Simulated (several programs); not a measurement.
What each method gives for CSnClCl (chair-type functionalised monolayer)

CSnClCl as a chair-type functionalised monolayer, relaxed with r2SCAN in the unnamed code, was computed with several methods. In-plane lattice: a = 3.661 Å, b = 3.661 Å, γ = 120.0°; thickness between the outer nuclei 4.78 Å. C is surrounded by 1 Cl at 1.82 Å and 3 Sn at 2.21 Å; Sn is surrounded by 3 C at 2.21 Å and 1 Cl at 2.31 Å; Cl is surrounded by 1 C at 1.82 Å; Cl is surrounded by 1 Sn at 2.31 Å. The cell comes from a prototype generator: it can be a known phase or a hypothetical one. Spin polarisation is off.

```
C Sn Cl
1.0
     3.66125    0.00000    0.00000
    -1.83062    3.17073    0.00000
     0.00000    0.00000   33.25213
C Sn Cl
1 1 2
Direct
  0.33333 0.66667 0.30985
  0.66667 0.33333 0.29034
  0.33333 0.66667 0.36460
  0.66667 0.33333 0.22079
```
Periodic in the plane only; c spans the vacuum.

Gaps and times are for a single point on this cell. Times are rough, from shared hosts (Arm Neoverse N1; Arm Neoverse V2), and each method has its own mesh and cell size. A dagger marks a closed or tiny gap in a crystal that DFT finds insulating: a failure of the method or a wrong SCF state. PM6 (MOPAC), PM7 (MOPAC), GFN1-xTB (tblite), GFN2-xTB (tblite) treat a cluster of cells at its zone centre, which samples few k points: where these miss a band edge, the gap comes out too large for that reason alone. Gaps from k meshes are read at a limited set of points (mesh, symmetry points, PBE's band edges), so each method's own least gap may be somewhat smaller. xTB and the PM methods were fitted mostly to molecules, and can miss a solid's gap by electronvolts. Minimal bases can be far off for gaps. Times of the plane-wave rungs are withheld (a dash), since they come from other jobs, hosts and meshes; the meshes of hybrids and Hartree-Fock don't converge their gaps to the digits shown. GLLB-SC's gap includes the derivative discontinuity. d marks a direct gap, i an indirect one (no mark: not told apart), a dash a value that wasn't computed or didn't pass its checks.

| method | kind | gap (eV) | atoms computed | processor time |
| --- | --- | --- | --- | --- |
| GFN1-xTB (tblite) | tight binding | 0.93 | cluster | – |
| GFN2-xTB (tblite) | tight binding | 0.00† | cluster | – |
| PM7 (MOPAC) | semi-empirical | 8.20 | cluster | – |
| PM6 (MOPAC) | semi-empirical | 7.39 | cluster | – |
| light PBE (260 eV, its own mesh) | light plane-wave | 0.96 d | 4 | 4.1 s |
| PBE/single zeta (GPAW) | small basis | 0.96 d | 4 | – |
| PBE | semilocal | 1.02 d | 4 | – |
| LDA | semilocal | 0.91 d | 4 | – |
| r2SCAN | semilocal | 1.26 d | 4 | – |
| GLLB-SC (GPAW) | model potential | 1.85 | 4 | – |
| PBE+SOC | semilocal | 0.98 d | 4 | – |
| HSE06 | hybrid | 2.01 d | 4 | – |
| PBE0 | hybrid | 2.70 d | 4 | – |
| r2SCANh | hybrid | 1.87 d | 4 | – |

Against HSE06 (2.01 eV) and with closed or daggered gaps left aside, the nearest gap at the points sampled is that of r2SCANh (-0.14 eV) and the farthest that of PM7 (MOPAC) (+6.20 eV). HSE06 is only a yardstick of convenience, and nearness to it can be luck.

Only the rows marked +SOC include spin-orbit coupling.
